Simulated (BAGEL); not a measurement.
# GeBrCl (SMILES [Cl][Ge][Br]): HF/3-21G (density fitting with qzvpp-jkfit)

Aim: the vertical ionisation energy of GeBrCl at HF/3-21G (density fitting with qzvpp-jkfit), from 2 runs. 

The calculation is run with BAGEL 1.2.2.

## (1) The molecule

GeBrCl has 3 atoms, charge 0, and is taken as a singlet. As SMILES, `[Cl][Ge][Br]`. Geometry: relaxed at PBE0-D4/def2-TZVP.

Bond lengths: Cl1–Ge2 2.181 Å, Ge2–Br3 2.342 Å. Angles: Cl1–Ge2–Br3 100.5°.

## (2) A single-point energy at HF/3-21G (density fitting with qzvpp-jkfit)

calc.json

```json
{ "bagel": [

{
  "title": "molecule",
  "basis": "3-21g",
  "df_basis": "qzvpp-jkfit",
  "angstrom": true,
  "geometry": [
    { "atom": "Cl", "xyz": [    0.416900,    1.650900,    0.399000 ] },
    { "atom": "Ge", "xyz": [   -0.850800,    0.093400,   -0.452200 ] },
    { "atom": "Br", "xyz": [    0.423000,   -1.809000,    0.040000 ] }
  ]
},
{
  "title": "hf"
},
{
  "title": "print",
  "file": "orbitals.molden",
  "orbitals": true
}

]}
```

Command:

```bash
$ BAGEL_NUM_THREADS=1 BAGEL calc.json > calc.out
```

Log:

```text
* using 1 threads per process

  ===============================================================
  ===============================================================

  *** Geometry ***

  { "atom" : "Cl", "xyz" : [      0.787827,      3.119749,      0.754001 ] },
  { "atom" : "Ge", "xyz" : [     -1.607779,      0.176500,     -0.854534 ] },
  { "atom" : "Br", "xyz" : [      0.799354,     -3.418515,      0.075589 ] },

  Number of auxiliary basis functions:      660

  Since a DF basis is specified, we compute 2- and 3-index integrals:
    o Being stored without compression. Storage requirement is 0.017 GB

  Number of basis functions:       57
  Number of electrons      :       84

    * METHOD: MOLECULE                             0.39

  *** RHF ***

  === Nuclear Repulsion ===
   475.5870900457

      * DIIS with orbital gradients will be used.

  === RHF iteration (3-21g) ===
      0      -5082.69333521          0.00866561           0.14
      1      -5082.75140678          0.00387328           0.14
      2      -5082.76168892          0.00040079           0.14
      3      -5082.76204057          0.00013809           0.13
      4      -5082.76207646          0.00004854           0.13
      5      -5082.76207998          0.00001269           0.13
      6      -5082.76208020          0.00000293           0.13
      7      -5082.76208021          0.00000074           0.13
      8      -5082.76208021          0.00000025           0.13
      9      -5082.76208021          0.00000008           0.14
     10      -5082.76208021          0.00000003           0.14
     11      -5082.76208021          0.00000001           0.13
     12      -5082.76208021          0.00000000           0.13
    * SCF iteration converged.

    * Permanent dipole moment:
           (    1.103998,     0.098333,     0.609543) a.u.

    * METHOD: HF                                   2.03

    * METHOD: PRINT                                0.01

  ===============================================================
```

Wall time 2.6 s (1 thread of Arm Neoverse V1, shared host); peak memory 0.13 GiB.

## (3) The doublet cation, same level

job.json

```json
{ "bagel" : [

{
  "title" : "molecule",
  "basis" : "3-21g",
  "df_basis" : "qzvpp-jkfit",
  "angstrom" : true,
  "geometry" : [
    { "atom" : "Cl", "xyz" : [       0.416900,       1.650900,       0.399000 ] },
    { "atom" : "Ge", "xyz" : [      -0.850800,       0.093400,      -0.452200 ] },
    { "atom" : "Br", "xyz" : [       0.423000,      -1.809000,       0.040000 ] }
  ]
},

{
  "title" : "uhf",
  "charge" : 1,
  "nopen" : 1
},

{
  "title" : "print",
  "file" : "orbitals.molden",
  "orbitals" : true
}

]}
```

Command:

```bash
$ BAGEL_NUM_THREADS=1 BAGEL job.json > job.out
```

Log:

```text
* using 1 threads per process

  ===============================================================
  ===============================================================

  *** Geometry ***

  { "atom" : "Cl", "xyz" : [      0.787827,      3.119749,      0.754001 ] },
  { "atom" : "Ge", "xyz" : [     -1.607779,      0.176500,     -0.854534 ] },
  { "atom" : "Br", "xyz" : [      0.799354,     -3.418515,      0.075589 ] },

  Number of auxiliary basis functions:      660

  Since a DF basis is specified, we compute 2- and 3-index integrals:
    o Being stored without compression. Storage requirement is 0.017 GB

  Number of basis functions:       57
  Number of electrons      :       84

    * METHOD: MOLECULE                             0.39

  *** Open-shell HF ***

  === Nuclear Repulsion ===
   475.5870900457

      * DIIS with orbital gradients will be used.

  === UHF iteration (3-21g) ===
      0      -5082.27878350          0.02188422           0.27
      1      -5082.37708452          0.01351499           0.26
      2      -5082.40103483          0.00637366           0.28
      3      -5082.40885546          0.00076861           0.27
      4      -5082.40960850          0.00036860           0.27
      5      -5082.40976202          0.00023450           0.28
      6      -5082.40985922          0.00018359           0.28
      7      -5082.40995714          0.00010093           0.27
      8      -5082.40999343          0.00004716           0.27
      9      -5082.40999927          0.00003080           0.25
     10      -5082.41000224          0.00001876           0.26
     11      -5082.41000341          0.00001040           0.28
     12      -5082.41000379          0.00000574           0.27
     13      -5082.41000388          0.00000366           0.28
     14      -5082.41000393          0.00000242           0.28
     15      -5082.41000395          0.00000129           0.27
     16      -5082.41000395          0.00000069           0.27
     17      -5082.41000395          0.00000046           0.27
     18      -5082.41000395          0.00000026           0.28
     19      -5082.41000395          0.00000019           0.28
     20      -5082.41000395          0.00000016           0.28
     21      -5082.41000395          0.00000012           0.28
     22      -5082.41000395          0.00000009           0.27
     23      -5082.41000395          0.00000006           0.27
     24      -5082.41000395          0.00000004           0.27
     25      -5082.41000395          0.00000002           0.27
     26      -5082.41000395          0.00000001           0.26
     27      -5082.41000395          0.00000001           0.27
    * SCF iteration converged.

    * S^2 (UHF) is 0.7916

    * Permanent dipole moment:
           (    1.517328,    -0.222973,     0.800251) a.u.

    * METHOD: UHF                                  7.89

    * METHOD: PRINT                                0.01

  ===============================================================
```

Wall time 8.4 s (1 thread of Arm Neoverse V1, shared host); peak memory 0.13 GiB.

## (4) Summary of results

Level: HF/3-21G (density fitting with qzvpp-jkfit).

| quantity | value |
| --- | --- |
| singlet GeBrCl: total energy | -5082.76208 Eh |
| singlet GeBrCl: dipole moment | 3.22 D |
| singlet GeBrCl: HOMO energy | -10.25 eV |
| singlet GeBrCl: LUMO energy | -0.56 eV |
| singlet GeBrCl: HOMO–LUMO gap | 9.69 eV |
| doublet cation: total energy | -5082.41000 Eh |
| doublet cation: ⟨S²⟩ | 0.792 |
| vertical ionisation energy (to the doublet cation) | 9.580 eV |

**Reading.** The vertical ionisation energy comes to 9.58 eV (221 kcal/mol). The negative HOMO energy of the first species, 10.25 eV, lies 0.67 eV above that difference.
